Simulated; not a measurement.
# InW2: one candidate structure, part 3 of 3

Aim: relax InW2 from this start, Cu2Sb type (P4/nmm, No. 129), and see where it ends.

DFT PBE, scalar-relativistic, plane waves, PAW. The steps go on from the part before.

## (4) The relaxation

Contents of input.yaml:

```yaml
crystal:
  lattice:
    - [4.2438054589, 0.0, 0.0]
    - [0.0, 4.2438054589, 0.0]
    - [0.0, 0.0, 6.6947742905]
  atoms:
    - { symbol: In, position: [0.0, 0.5, 0.6679912008] }
    - { symbol: In, position: [0.5, 0.0, 0.3320087992] }
    - { symbol: W, position: [0.0, 0.0, 0.0] }
    - { symbol: W, position: [0.5, 0.5, 0.0] }
    - { symbol: W, position: [0.0, 0.5, 0.2332020819] }
    - { symbol: W, position: [0.5, 0.0, 0.7667979181] }
basis:
  ecutwfc: 420
kpoints:
  mp_grid: { grid: [10, 10, 6] }
hamiltonian:
  xc: pbe
scf:
  occupations: { method: gaussian, width: 0.1 }
output:
  forces: true
  stress: true
  eigenvalues: true
relax:
  adjacent_minimum: "off"
  f_tol: 0.01
  max_steps: 80
  cell: { stress_tol: 0.05 }
```

Command:

```
> dft run input.yaml --threads 1 --pin off --max-ram 2560MiB --backend cpu --events-out ev --progress --plain --runs-dir out
```

The log of the run, cut to the lines that bear on the results:

```text
Warning: RAYON_NUM_THREADS=1 ignored (pool sized by the plan → 1); use --threads N
[...]
Pseudopotentials: kind: paw
Pseudopotential: In, paw, valence charge 13, recommended cutoff 420 eV (normal), In.paw
Pseudopotential: W, paw, valence charge 14, recommended cutoff 420 eV (normal), W.paw
Functional definition: PBE
[...]
Crystal: 6 atoms, lattice volume = 120.572 Å³
[...]
    - [4.242845529403685, -1.034015412379472e-35, 0.0]
    - [-1.034015412379472e-35, 4.242845529403685, 0.0]
    - [0.0, 0.0, 6.69042212605343]
  atoms:
    - { symbol: In, position: [4.4318500919294374e-38, 0.5, 0.6693574175963302] }
    - { symbol: In, position: [0.5, 0.0, 0.3306425824036699] }
    - { symbol: W, position: [4.431850091929434e-38, 0.0, 8.630298173547823e-35] }
    - { symbol: W, position: [0.5, 0.5, -8.630298173547823e-35] }
    - { symbol: W, position: [-8.863700183858858e-38, 0.5, 0.2342348520364788] }
    - { symbol: W, position: [0.5, 0.0, 0.765765147963521] }
```

It took 84 s on 1 thread of AMD EPYC 7B13 (Zen 3), shared host; peak memory 0.7 GiB.

Step by step:

```csv
step,E - E(step 1) (eV/cell),largest force component (eV/Å),pressure (GPa),volume (Å³)
1,0.0000,0.0911,0.06,120.57
2,0.0006,0.1451,-0.35,120.44
3,-0.0013,0.0071,0.00,120.44
4,-0.0012,0.0071,0.00,120.44
```

Step 1 is the start. Step 4 repeats the geometry before it on a plane-wave basis chosen anew for that cell, so its energy need not be comparable with the rows above. Step 2 was tried and not accepted.

|  | before | after | change |
| --- | --- | --- | --- |
| a (Å) | 4.244 | 4.243 | 0.0 % |
| b (Å) | 4.244 | 4.243 | 0.0 % |
| c (Å) | 6.695 | 6.690 | -0.1 % |
| volume (Å³/atom) | 20.10 | 20.07 | -0.1 % |
| shortest distance (Å) | 2.634 | 2.637 | +0.1 % |
| space group (0.01 Å) | P4/nmm | P4/nmm | same |

The run keeps the 16 symmetry operations of the start, so it could not have lowered the symmetry.

## (5) Changed: mp_grid.shift [0.5, 0.5, 0.5], occupations.method cold, occupations.width 0.005

Edit input.yaml of step 4 so:

```diff
@@ -15,3 +15,3 @@
 kpoints:
-  mp_grid: { grid: [10, 10, 6] }
+  mp_grid: { grid: [10, 10, 6], shift: [0.5, 0.5, 0.5] }
 hamiltonian:
@@ -19,7 +19,7 @@
 scf:
-  occupations: { method: gaussian, width: 0.1 }
+  occupations: { method: cold, width: 0.005 }
 output:
   forces: true
+  eigenvalues: true
   stress: true
-  eigenvalues: true
 relax:
```

Command:

```
> dft run input.yaml --threads 1 --pin off --max-ram 2560MiB --backend cpu --events-out ev --progress --plain --runs-dir out
```

The log of the run:

```text
Warning: RAYON_NUM_THREADS=1 ignored (pool sized by the plan → 1); use --threads N
[... 9 set-up lines as earlier in the session ...]
Crystal: 6 atoms, lattice volume = 120.572 Å³
Basis set: ecut = 420 eV, 2319 PW (Γ), exchange–correlation on 60×60×90 points (8 copies of the dense FFT grid, shifted against one another)
Bands: 50, of which v1, the nominal top of the filled ones, is band 41 counted from 1 (40 counted from 0)
[... 1 set-up line as earlier in the session ...]
Space group: P4/nmm (ITA 129), of the structure as read, at distance tolerance 4.9e-5 Å
k-points: 45 of 600
[... 8 set-up lines as earlier in the session ...]
SCF iter   1: F=—  HF=-52731.899029 eV  |F-HF|=—  |Δ(HF+E_count)|=         —  Δρ=9.92e-3  dr2=2.53e-1  ethr=1.77e-3  ⟨swp⟩=6.2  Hψ=8416  notcnv=0
preconditioner: auto → Kerker (q_TF=auto, 2.559 Å⁻¹)  [metal: Δε(μ)=0.001 eV  Ē_g=9.532 eV  σ=0.005 eV  W_gap=0.19  n_scr=36 (ndim 8)  ℏωp=23.9 eV  f_vac=0.000  D(μ)=18.90/eV (n_scr^D=302)]
SCF iter   2: F=—  HF=-52731.877733 eV  |F-HF|=—  |Δ(HF+E_count)|=   2.13e-2  S|Δr|=    0.00e0  Δρ=5.45e-3  dr2=7.87e-2  ethr=3.09e-4  ⟨swp⟩=1.0  Hψ=2611  notcnv=0  defer=82
preconditioner: auto → Resta (q_TF=auto, 2.559 Å⁻¹)  ε∞=7.3  [insulator: Δε(μ)=0.007 eV  Ē_g=9.512 eV  σ=0.005 eV  W_gap=0.85  n_scr=36 (ndim 8)  ℏωp=23.9 eV  f_vac=0.000  D(μ)=7.57/eV (n_scr^D=74)  ε∞_Penn≈7.3]
SCF iter   3: F=—  HF=-52731.867544 eV  |F-HF|=—  |Δ(HF+E_count)|=   1.02e-2  S|Δr|=    0.00e0  Δρ=5.96e-4  dr2=1.27e-3  ethr=9.60e-5  ⟨swp⟩=2.0  Hψ=2866  notcnv=0  defer=146
SCF iter   4: F=—  HF=-52731.867402 eV  |F-HF|=—  |Δ(HF+E_count)|=   1.42e-4  S|Δr|=    0.00e0  Δρ=1.87e-4  dr2=8.15e-5  ethr=1.55e-6  ⟨swp⟩=2.4  Hψ=3076  notcnv=0  defer=147
SCF iter   5: F=—  HF=-52731.867360 eV  |F-HF|=—  |Δ(HF+E_count)|=   4.19e-5  S|Δr|=    0.00e0  Δρ=5.57e-5  dr2=5.35e-6  ethr=9.94e-8  ⟨swp⟩=2.1  Hψ=2506  notcnv=0  defer=147
SCF iter   6: F=—  HF=-52731.867361 eV  |F-HF|=—  |Δ(HF+E_count)|=   1.26e-6  S|Δr|=    0.00e0  Δρ=1.52e-5  dr2=3.74e-7  ethr=6.52e-9  ⟨swp⟩=2.0  Hψ=2743  notcnv=0  defer=147
SCF iter   7: F=-52731.867361 eV  HF=-52731.867361 eV  |F-HF|=3.10e-9  |Δ(HF+E_count)|=   6.68e-8  S|Δr|=    0.00e0  Δρ=4.36e-6  dr2=2.01e-8  ethr=1.22e-10  ⟨swp⟩=10.3  Hψ=8809  notcnv=0
SCF 1 converged in 7 iterations: F = -52731.867361 eV  dr2 = 2.01e-8
relax step   1: F+E_penalty+E_count = -52731.86736141 eV  Δ(F+E_penalty+E_count) = +0.000e0 eV  max|allowed force component| = 1.445e-1 eV/Å  Δτ_max = 0.0000 Å  P = +0.076 GPa  Ω = 120.572 Å³  (7 SCF iters, dr2 threshold 1.00e-7 eV, accepted)
Crystal: 6 atoms, lattice volume = 120.433 Å³
Basis set: ecut = 420 eV, 2327 PW (Γ), exchange–correlation on 60×60×90 points (8 copies of the dense FFT grid, shifted against one another)
[... 2 set-up lines as earlier in the session ...]
iter 1 solved again at ethr=2.07e-5 eV; its pass at ethr=3.10e-3 eV (dr2=1.70e-2 eV) is discarded
SCF iter   1: F=—  HF=-52731.869431 eV  |F-HF|=—  |Δ(HF+E_count)|=         —  Δρ=3.38e-3  dr2=1.76e-2  ethr=2.07e-5  ⟨swp⟩=3.4  Hψ=9878  notcnv=0
preconditioner: auto → Resta (q_TF=auto, 2.559 Å⁻¹)  ε∞=7.4  [insulator: Δε(μ)=0.040 eV  Ē_g=9.458 eV  σ=0.005 eV  W_gap=1.00  n_scr=36 (ndim 8)  ℏωp=23.9 eV  f_vac=0.000  D(μ)=0.00/eV (n_scr^D=0)  ε∞_Penn≈7.4]
SCF iter   2: F=—  HF=-52731.866631 eV  |F-HF|=—  |Δ(HF+E_count)|=   2.80e-3  S|Δr|=   1.49e-6  Δρ=1.61e-3  dr2=2.69e-3  ethr=2.07e-5  ⟨swp⟩=2.3  Hψ=3752  notcnv=0
SCF iter   3: F=—  HF=-52731.866206 eV  |F-HF|=—  |Δ(HF+E_count)|=   4.23e-4  S|Δr|=   3.25e-6  Δρ=3.61e-4  dr2=1.16e-4  ethr=3.29e-6  ⟨swp⟩=2.2  Hψ=3795  notcnv=0
SCF iter   4: F=—  HF=-52731.866156 eV  |F-HF|=—  |Δ(HF+E_count)|=   4.99e-5  S|Δr|=   2.52e-7  Δρ=4.31e-5  dr2=2.04e-6  ethr=1.42e-7  ⟨swp⟩=2.5  Hψ=3444  notcnv=0
SCF iter   5: F=-52731.866156 eV  HF=-52731.866156 eV  |F-HF|=4.36e-8  |Δ(HF+E_count)|=   6.39e-8  S|Δr|=   4.52e-8  Δρ=1.01e-5  dr2=1.59e-7  ethr=7.32e-10  ⟨swp⟩=6.9  Hψ=9425  notcnv=0
SCF 2 converged in 5 iterations: F = -52731.866156 eV  dr2 = 1.59e-7
relax step   2: F+E_penalty+E_count = -52731.86615912 eV  Δ(F+E_penalty+E_count) = +1.202e-3 eV  max|allowed force component| = 2.476e-1 eV/Å  Δτ_max = 0.0355 Å  P = -0.625 GPa  Ω = 120.433 Å³  energy of the carried Pulay correction = +4.924e-5 eV  (5 SCF iters, dr2 threshold 6.00e-7 eV, rejected (line search))
Crystal: 6 atoms, lattice volume = 120.359 Å³
Basis set: ecut = 420 eV, 2303 PW (Γ), exchange–correlation on 60×60×90 points (8 copies of the dense FFT grid, shifted against one another)
iter 1 solved again at ethr=4.07e-6 eV; its pass at ethr=3.10e-3 eV (dr2=3.34e-3 eV) is discarded
SCF iter   1: F=—  HF=-52731.872074 eV  |F-HF|=—  |Δ(HF+E_count)|=         —  Δρ=1.77e-3  dr2=3.37e-3  ethr=4.07e-6  ⟨swp⟩=3.7  Hψ=8939  notcnv=0
preconditioner: auto → Resta (q_TF=auto, 2.559 Å⁻¹)  ε∞=7.4  [insulator: Δε(μ)=0.033 eV  Ē_g=9.462 eV  σ=0.005 eV  W_gap=1.00  n_scr=36 (ndim 8)  ℏωp=23.9 eV  f_vac=0.000  D(μ)=-0.00/eV (n_scr^D=0)  ε∞_Penn≈7.4]
SCF iter   2: F=—  HF=-52731.871428 eV  |F-HF|=—  |Δ(HF+E_count)|=   6.51e-4  S|Δr|=   7.65e-6  Δρ=8.82e-4  dr2=6.55e-4  ethr=4.07e-6  ⟨swp⟩=2.3  Hψ=3747  notcnv=0
SCF iter   3: F=—  HF=-52731.871303 eV  |F-HF|=—  |Δ(HF+E_count)|=   1.26e-4  S|Δr|=   1.34e-6  Δρ=1.75e-4  dr2=2.95e-5  ethr=7.99e-7  ⟨swp⟩=2.0  Hψ=3782  notcnv=0
SCF iter   4: F=—  HF=-52731.871262 eV  |F-HF|=—  |Δ(HF+E_count)|=   4.09e-5  S|Δr|=   1.72e-7  Δρ=2.21e-5  dr2=5.07e-7  ethr=3.60e-8  ⟨swp⟩=2.4  Hψ=3266  notcnv=0
SCF iter   5: F=—  HF=-52731.871263 eV  |F-HF|=—  |Δ(HF+E_count)|=   1.11e-6  S|Δr|=   1.61e-8  Δρ=4.82e-6  dr2=3.00e-8  ethr=6.18e-10  ⟨swp⟩=2.1  Hψ=3318  notcnv=0
SCF iter   6: F=—  HF=-52731.871263 eV  |F-HF|=—  |Δ(HF+E_count)|=   2.63e-9  S|Δr|=   2.46e-8  Δρ=1.03e-6  dr2=1.43e-9  ethr=3.66e-11  ⟨swp⟩=2.0  Hψ=3371  notcnv=0
SCF iter   7: F=—  HF=-52731.871263 eV  |F-HF|=—  |Δ(HF+E_count)|=  2.04e-10  S|Δr|=   1.20e-9  Δρ=2.82e-7  dr2=9.68e-11  ethr=1.75e-12  ⟨swp⟩=2.0  Hψ=3350  notcnv=0
SCF iter   8: F=-52731.871263 eV  HF=-52731.871263 eV  |F-HF|=7.28e-12  |Δ(HF+E_count)|=  1.46e-11  S|Δr|=  4.49e-10  Δρ=9.27e-8  dr2=1.21e-11  ethr=1.00e-12  ⟨swp⟩=4.2  Hψ=6876  notcnv=0
SCF 3 converged in 8 iterations: F = -52731.871263 eV  dr2 = 1.21e-11
relax step   3: F+E_penalty+E_count = -52731.87126661 eV  Δ(F+E_penalty+E_count) = -3.905e-3 eV  max|allowed force component| = 9.183e-3 eV/Å  Δτ_max = 0.0175 Å  P = +0.001 GPa  Ω = 120.359 Å³  energy of the carried Pulay correction = +7.558e-5 eV  (8 SCF iters, accepted)
[... 1 set-up line as earlier in the session ...]
iter 1 solved again at ethr=3.15e-8 eV; its pass at ethr=3.10e-3 eV (dr2=2.59e-5 eV) is discarded
SCF iter   1: F=—  HF=-52731.871221 eV  |F-HF|=—  |Δ(HF+E_count)|=         —  Δρ=7.76e-6  dr2=1.02e-8  ethr=3.15e-8  ⟨swp⟩=4.0  Hψ=15470  notcnv=0
preconditioner: auto → Resta (q_TF=auto, 2.559 Å⁻¹)  ε∞=7.4  [insulator: Δε(μ)=0.035 eV  Ē_g=9.470 eV  σ=0.005 eV  W_gap=1.00  n_scr=36 (ndim 8)  ℏωp=23.9 eV  f_vac=0.000  D(μ)=0.00/eV (n_scr^D=0)  ε∞_Penn≈7.4]
SCF iter   2: F=—  HF=-52731.871181 eV  |F-HF|=—  |Δ(HF+E_count)|=   4.03e-5  S|Δr|=   6.10e-9  Δρ=3.95e-6  dr2=2.59e-9  ethr=1.25e-11  ⟨swp⟩=3.0  Hψ=4720  notcnv=0
SCF iter   3: F=—  HF=-52731.871181 eV  |F-HF|=—  |Δ(HF+E_count)|=   2.71e-9  S|Δr|=   2.17e-9  Δρ=5.12e-7  dr2=6.24e-11  ethr=3.16e-12  ⟨swp⟩=2.3  Hψ=3675  notcnv=0
SCF iter   4: F=-52731.871181 eV  HF=-52731.871181 eV  |F-HF|=7.28e-12  |Δ(HF+E_count)|=  5.09e-11  S|Δr|=  6.05e-10  Δρ=9.02e-8  dr2=3.73e-12  ethr=1.00e-12  ⟨swp⟩=4.0  Hψ=7027  notcnv=0
SCF 4 converged in 4 iterations: F = -52731.871181 eV  dr2 = 3.73e-12
relax step   4: F+E_penalty+E_count = -52731.87118468 eV  Δ(F+E_penalty+E_count) = +8.193e-5 eV  max|allowed force component| = 9.194e-3 eV/Å  Δτ_max = 0.0000 Å  P = +0.001 GPa  Ω = 120.359 Å³  stress off target by 2.62e-2 GPa  SCF on the basis re-selected at this cell (its energy is not comparable with the rows above)  (4 SCF iters)
basis re-selected at this cell: Δ(F+E_penalty+E_count) = +8.193e-5 eV, ΔP = -0.000 GPa vs the last step (what re-selecting the basis moved, of the pressure what is left beyond the Pulay correction that the steps carried, after the strain that the cell walked since its last selection, with what the two solves' SCF thresholds leave and, on support functions, any second-order correction that the steps lacked; it is no measure of the basis error at this ecutwfc). This SCF's stress stands 2.62e-2 GPa from its target on what of the cell is left free (relax.cell.stress_tol is 5.00e-2 GPa) and its largest allowed force component is 9.19e-3 eV/Å (relax.f_tol is 1.00e-2 eV/Å): within both
SCF converged after 4 iterations
Stability not checked: this state was not tested for a lower state beside it, because cold or Methfessel-Paxton smearing, or corrected tetrahedra, fill the levels in a way that the test cannot read (fill_not_monotonic; see scf.lower_state_search)
Free energy (F): -52731.871181 eV
F+E_penalty+E_count: -52731.871185 eV  (lagrangian_ev)
Harris-Foulkes:  -52731.871181 eV  (|F-HF|=7.28e-12)
Internal energy: -52731.871181 eV  (E = F + TS)
E sigma→0 (E₀):  -52731.871181 eV
Fermi energy:    15.938254 eV
Step filling:    the computed levels leave a gap of 0.0347 eV = 6.9 smearing widths at the electron count; against every level under it full and every level over it empty, smearing changes F+E_penalty+E_count by +5.57e-9 meV and its σ→0 estimate by -3.01e-7 meV
--- Per-component energies (eV) ---
  E_band       = -565.950904
  E_kinetic    = 2281.607625
  E_local      = -5779.408400  (includes V_loc(G=0)·N_el)
  E_nonlocal   = 741.270989
  E_hartree    = 2223.261514
  E_xc         = -1495.205246
  E_vxc        = -1149.827274  (∫ρ·V_xc dr)
  E_paw        = -42559.796295  (= ΣΔE_a)
  E_vpaw       = -1106.116742  (= ΣTr[D̂ρ^β])
  E_aug_tail   = -0.000181  (compensation charges beyond the density's cutoff)
  E_ewald      = -8143.601186
  E_smearing   = 0.000000  (= −TS)
  E_closure    = -0.000000  (closes the sum)
  E_count      = -0.000004  (occupations off the electron count; not in F)
  Σ components = -52731.871181   (vs F -52731.871181, Δ=0.00e0)
--- Forces (eV/Å), atoms counted from 1 ---
  atom   1  In     0.00000000     0.00000000     0.00919383
  atom   2  In     0.00000000     0.00000000    -0.00919383
  atom   3  W      0.00000000     0.00000000     0.00000000
  atom   4  W      0.00000000     0.00000000    -0.00000000
  atom   5  W      0.00000000     0.00000000     0.00402844
  atom   6  W      0.00000000     0.00000000    -0.00402844
  max |Σ_I F_I| component: 8.33e-17 eV/Å
--- Stress (GPa, compression-positive) ---
        0.014189       0.000000       0.000000
        0.000000       0.014189       0.000000
        0.000000       0.000000      -0.026171
  P = ⅓ Tr σ = 0.0007 GPa (0.007 kbar)
--- Band table (eV; the first three rows and the last of 45) ---
  k-point 0: bands = ["-57.7840", "-57.6989", "-57.6146", "-57.5647", "-22.4738", "-22.4614", "-22.3536", "-22.1640", "-22.1624", "-21.9852", "-21.9544", "-21.6664", "-21.5623", "-21.5593", "-21.5517", "-21.5479", "1.6378", "1.6792", "1.6930", "1.6940", "1.6997", "1.7012", "1.7457", "1.7572", "1.7631", "1.7670", "6.8354", "9.5375", "10.9856", "12.0753", "12.2110", "12.8194", "13.0906", "13.1641", "13.2311", "14.4740", "14.4858", "14.7350", "15.7084", "16.2531", "16.3172", "16.8455", "16.9928", "17.1173", "17.7996", "17.8821", "17.9325", "18.8727", "19.0414", "19.5916"]
  k-point 1: bands = ["-57.7840", "-57.6989", "-57.6146", "-57.5647", "-22.4738", "-22.4613", "-22.3536", "-22.1641", "-22.1625", "-21.9852", "-21.9537", "-21.6673", "-21.5621", "-21.5591", "-21.5517", "-21.5479", "1.6433", "1.6807", "1.6951", "1.6955", "1.6990", "1.7011", "1.7439", "1.7516", "1.7673", "1.7706", "7.0604", "9.0003", "10.9619", "11.8680", "12.2088", "12.8683", "13.1220", "13.2002", "13.9875", "14.5487", "14.5973", "14.6885", "15.5438", "15.7906", "15.8708", "16.7366", "17.0138", "17.2475", "17.9558", "18.3209", "18.4061", "18.7106", "18.8395", "19.6474"]
  k-point 2: bands = ["-57.7840", "-57.6989", "-57.6146", "-57.5647", "-22.4738", "-22.4613", "-22.3537", "-22.1642", "-22.1625", "-21.9852", "-21.9530", "-21.6682", "-21.5619", "-21.5589", "-21.5517", "-21.5480", "1.6488", "1.6824", "1.6917", "1.6921", "1.7039", "1.7082", "1.7421", "1.7440", "1.7709", "1.7739", "7.4595", "8.3258", "11.1088", "11.5751", "12.2064", "12.9222", "13.1545", "13.2381", "14.5219", "14.6783", "14.7988", "14.8142", "15.2093", "15.3569", "15.7164", "16.6487", "16.9541", "17.1909", "18.0021", "18.6831", "18.8002", "18.9275", "19.0209", "19.7207"]
  k-point 44: bands = ["-57.7194", "-57.7165", "-57.6145", "-57.6125", "-22.5365", "-22.5290", "-22.4160", "-22.4133", "-21.9305", "-21.8970", "-21.7843", "-21.7552", "-21.5996", "-21.5979", "-21.4980", "-21.4966", "1.6621", "1.6662", "1.6815", "1.6873", "1.7218", "1.7221", "1.7573", "1.7588", "1.8040", "1.8054", "9.7462", "9.7934", "11.1989", "11.3676", "12.6571", "12.9084", "13.1508", "13.2444", "13.6291", "13.9540", "14.0392", "14.4801", "14.7459", "14.9267", "15.1729", "15.2607", "16.8501", "17.1783", "17.2460", "17.6569", "18.3354", "18.4891", "18.7671", "18.8379"]
--- Relaxed structure (3 steps of the walk, 2 accepted, 1 SCFs on fresh bases) ---
  F+E_penalty+E_count = -52731.87118468 eV   max|allowed force component| = 9.194e-3 eV/Å   (the final SCF, on the basis selected at the relaxed cell)
  beside F it holds: electron-count term
  cell:  # Å, volume = 120.3586 Å³
    - [4.246975055816608, 2.068030824758944e-35, 0.0]
    - [2.068030824758944e-35, 4.246975055816608, 0.0]
    - [0.0, 0.0, 6.6729488050668815]
  atoms:
    - { symbol: In, position: [1.1818266911811822e-37, 0.5, 0.6706025996797986] }
    - { symbol: In, position: [0.5, 0.0, 0.3293974003202013] }
    - { symbol: W, position: [1.1818266911811824e-37, 1.256727927116218e-88, 5.75353211569855e-35] }
    - { symbol: W, position: [0.5, 0.5, -5.75353211569855e-35] }
    - { symbol: W, position: [-2.3636533823623644e-37, 0.5, 0.23484169442779662] }
    - { symbol: W, position: [0.5, 0.0, 0.7651583055722033] }
```

Wall time 44 s (1 thread of AMD EPYC 7B13 (Zen 3), shared host); peak memory 0.58 GiB.

```
    run     ending        energy change  pressure (GPa)  gap (eV)  force (eV/Å)  cycles  time
 step 4  converged                    0             0.0      0.00          0.01       -  84 s
variant  converged  -0.4 meV/atom (σ→0)             0.0      0.00          0.01      24  44 s
```

Changing the k-point mesh and smearing moves the energy by -0.4 meV/atom (σ→0 values), and the final volume goes from 120.44 to 120.36 Å³. More than one kind of setting changed, and this run alone doesn't tell their shares apart. Cost: 44 s against 84 s.

## (6) Results

What follows sums up all 3 parts. Changes of volume or cell count from the first structure of part 1.

Formation energies count from the elements, computed with the same settings in runs not shown here.

```
                          quantity                                                                      value
                              cell  a = 4.243 Å, b = 4.243 Å, c = 6.690 Å, α = 90.00°, β = 90.00°, γ = 90.00°
                       space group                                                           P4/nmm (No. 129)
                            volume                                                              20.07 Å³/atom
                   gap on the mesh                                                               none (metal)
formation energy from the elements                                                             +0.520 eV/atom
```

What this shows: The space group stayed P4/nmm, and from the first guess the volume went from 17.34 to 20.07 Å³/atom. The formation energy of +0.52 eV/atom is positive, so the elements lie lower than this structure; another structure of the compound can lie lower. The runs treat W without spin-orbit coupling.
